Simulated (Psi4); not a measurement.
# MN15/cc-pVDZ (sweep point 1) run of SiHCl3 (trichlorosilane)

What is the vertical ionisation energy of SiHCl3 (trichlorosilane) at MN15/cc-pVDZ (sweep point 1)? Input form: a Python script.

The calculation is run with Psi4 1.11.

## 1. The molecule

SiHCl3 has 5 atoms, charge 0, and is taken as a singlet. SMILES: `Cl[SiH](Cl)Cl`. Geometry: relaxed at PBE0-D4/def2-TZVP.

Bond lengths: Cl1–Si2 2.030 Å, Si2–Cl3 2.030 Å, Si2–Cl4 2.030 Å, Si2–H5 1.469 Å. Angles: Cl1–Si2–Cl3 109.5°, Cl1–Si2–Cl4 109.5°, Cl3–Si2–Cl4 109.5°, Cl1–Si2–H5 109.5°, Cl3–Si2–H5 109.4°, Cl4–Si2–H5 109.4°.

## 2. The energy at MN15/cc-pVDZ (sweep point 1)

The input, job.py:

```python
import psi4

psi4.set_memory(1600000000)
psi4.set_num_threads(1)
psi4.set_output_file('psi4.out', False)

molecule = psi4.geometry("""
0 1
Cl     1.690930    -0.571430     0.891880
Si    -0.081300    -0.012690     0.075440
Cl     0.017700     1.933700    -0.491290
Cl    -0.476020    -1.170520    -1.544190
H     -1.151310    -0.179060     1.068150
units angstrom
symmetry c1
""")

psi4.set_options(dict(basis='cc-pVDZ', puream=True, scf_type='pk', dft_radial_points=99, dft_spherical_points=590))

E, wfn = psi4.energy('mn15', return_wfn=True)
print(f'mn15 energy: {E:.10f} Eh')
```

Command:

```console
python job.py
```

psi4.out, shortened:

```text
[...]
  Running in c1 symmetry.
[...]
  Nuclear repulsion =  338.990847764318517
[...]
  Multiplicity = 1
[...]
  Nalpha       = 33
  Nbeta        = 33
[...]
    Number of basis functions: 77
[...]
   @RKS iter   1: -1670.33115370284213    6.73022e-02   3.77496e-03 ADIIS/DIIS
[...]
   @RKS iter   7: -1670.37642067152501   -2.60466e-08   4.72207e-07 DIIS
[...]
    Orbital Energies [Eh]
    ---------------------
    Doubly Occupied:
       1A   -100.391489     2A   -100.391489     3A   -100.391482
       4A    -65.416153     5A     -9.180155     6A     -9.180031
       7A     -9.180027     8A     -7.207470     9A     -7.207469
      10A     -7.207463    11A     -7.198469    12A     -7.198469
      13A     -7.198463    14A     -7.198369    15A     -7.198368
      16A     -7.198362    17A     -5.276544    18A     -3.805226
      19A     -3.805225    20A     -3.801349    21A     -0.914013
      22A     -0.873006    23A     -0.873005    24A     -0.588502
      25A     -0.476260    26A     -0.475418    27A     -0.475416
      28A     -0.406354    29A     -0.406353    30A     -0.384107
      31A     -0.384105    32A     -0.375907    33A     -0.369160
[...]
  @RKS Final Energy: -1670.37642067152501
   => Energetics <=
    Nuclear Repulsion Energy =            338.9908477643185165
    One-Electron Energy =               -2984.1120302983499641
    Two-Electron Energy =                1034.9416299675035589
    DFT Exchange-Correlation Energy =     -60.1968681049971366
    Empirical Dispersion Energy =           0.0000000000000000
    VV10 Nonlocal Energy =                  0.0000000000000000
    Total Energy =                      -1670.3764206715250111
[...]
 Multipole Moments:
 ------------------------------------------------------------------------------------
     Multipole            Electronic (a.u.)      Nuclear  (a.u.)        Total (a.u.)
 ------------------------------------------------------------------------------------
 L = 1.  Multiply by 2.5417464519 to convert [e a0] to [Debye]
 Dipole X            :          1.4274568           -1.6800177           -0.2525609
 Dipole Y            :          0.2219694           -0.2613269           -0.0393575
 Dipole Z            :         -1.3243346            1.5586836            0.2343490
 Magnitude           :                                                    0.3467787
[...]
```

On the terminal:

```text
mn15 energy: -1670.3764206715 Eh
```

It took 48 s on 1 thread of Intel Xeon at 2.70GHz, shared host; peak memory 1.1 GiB.

## 3. The doublet cation at the same level

The input, run.py:

```python
import psi4

psi4.set_memory('1600 MB')
psi4.set_num_threads(1)
psi4.set_output_file('psi4.out', False)

molecule = psi4.geometry("""
1 2
Cl     1.690930    -0.571430     0.891880
Si    -0.081300    -0.012690     0.075440
Cl     0.017700     1.933700    -0.491290
Cl    -0.476020    -1.170520    -1.544190
H     -1.151310    -0.179060     1.068150
symmetry c1
""")

psi4.set_options({
    'basis': 'cc-pVDZ',
    'reference': 'uks',
    'puream': True,
    'scf_type': 'pk',
    'dft_radial_points': 99,
    'dft_spherical_points': 590,
    'maxiter': 100,
})

energy_value = psi4.energy('mn15', molecule=molecule)
print(f'total energy {energy_value:.8f} hartree = {energy_value * 27.211386:.5f} eV')
```

Command:

```console
python run.py
```

psi4.out, shortened:

```text
[...]
  Running in c1 symmetry.
[...]
  Nuclear repulsion =  338.990847764318517
[...]
  Multiplicity = 2
[...]
  Nalpha       = 33
  Nbeta        = 32
[...]
    Number of basis functions: 77
[...]
   @UKS iter   1: -1669.92815955955052    4.70296e-01   2.22216e-03 ADIIS/DIIS
[...]
   @UKS iter   9: -1669.94563359632161   -7.31552e-09   1.29156e-07 DIIS
[...]
   @S^2 Observed:                7.551124658E-01
[...]
    Orbital Energies [Eh]
    ---------------------
    Alpha Occupied:
       1A   -100.647347     2A   -100.647346     3A   -100.647345
       4A    -65.629453     5A     -9.433891     6A     -9.433762
       7A     -9.433761     8A     -7.458982     9A     -7.458981
      10A     -7.458979    11A     -7.458224    12A     -7.458223
      13A     -7.458221    14A     -7.448454    15A     -7.448453
      16A     -7.448452    17A     -5.491560    18A     -4.020412
      19A     -4.020412    20A     -4.015184    21A     -1.154550
      22A     -1.115901    23A     -1.115898    24A     -0.811998
      25A     -0.708573    26A     -0.708573    27A     -0.692761
      28A     -0.647040    29A     -0.647036    30A     -0.618179
      31A     -0.618177    32A     -0.616210    33A     -0.593563
[...]
  @UKS Final Energy: -1669.94563359632161
   => Energetics <=
    Nuclear Repulsion Energy =            338.9908477643185165
    One-Electron Energy =               -2968.3814665390373193
    Two-Electron Energy =                1019.4237353280374236
    DFT Exchange-Correlation Energy =     -59.9787501496400139
    Empirical Dispersion Energy =           0.0000000000000000
    VV10 Nonlocal Energy =                  0.0000000000000000
    Total Energy =                      -1669.9456335963216134
[...]
 Multipole Moments:
 ------------------------------------------------------------------------------------
     Multipole            Electronic (a.u.)      Nuclear  (a.u.)        Total (a.u.)
 ------------------------------------------------------------------------------------
 L = 1.  Multiply by 2.5417464519 to convert [e a0] to [Debye]
 Dipole X            :          1.4547458           -1.6800177           -0.2252718
 Dipole Y            :          0.2262824           -0.2613269           -0.0350446
 Dipole Z            :         -1.3496928            1.5586836            0.2089908
 Magnitude           :                                                    0.3092777
[...]
```

Standard output:

```text
total energy -1669.94563360 hartree = -45441.53523 eV
```

It took 51 s on 1 thread of Intel Xeon at 2.70GHz, shared host; peak memory 1.1 GiB.

## 4. Results

At MN15/cc-pVDZ (sweep point 1):

| quantity | value |
| --- | --- |
| singlet SiHCl3: total energy | -1670.37642 Eh |
| singlet SiHCl3: dipole moment | 0.88 D |
| singlet SiHCl3: HOMO energy | -10.05 eV |
| singlet SiHCl3: LUMO energy | 0.84 eV |
| singlet SiHCl3: HOMO–LUMO gap | 10.89 eV |
| doublet cation: total energy | -1669.94563 Eh |
| doublet cation: HOMO energy (highest over α and β) | -16.01 eV |
| doublet cation: LUMO energy (lowest over α and β) | -13.38 eV |
| doublet cation: ⟨S²⟩ | 0.755 |
| vertical ionisation energy (to the doublet cation) | 11.722 eV |

The vertical ionisation energy comes to 11.72 eV (270 kcal/mol). The negative HOMO energy of the first species, 10.05 eV, lies 1.68 eV below that difference.
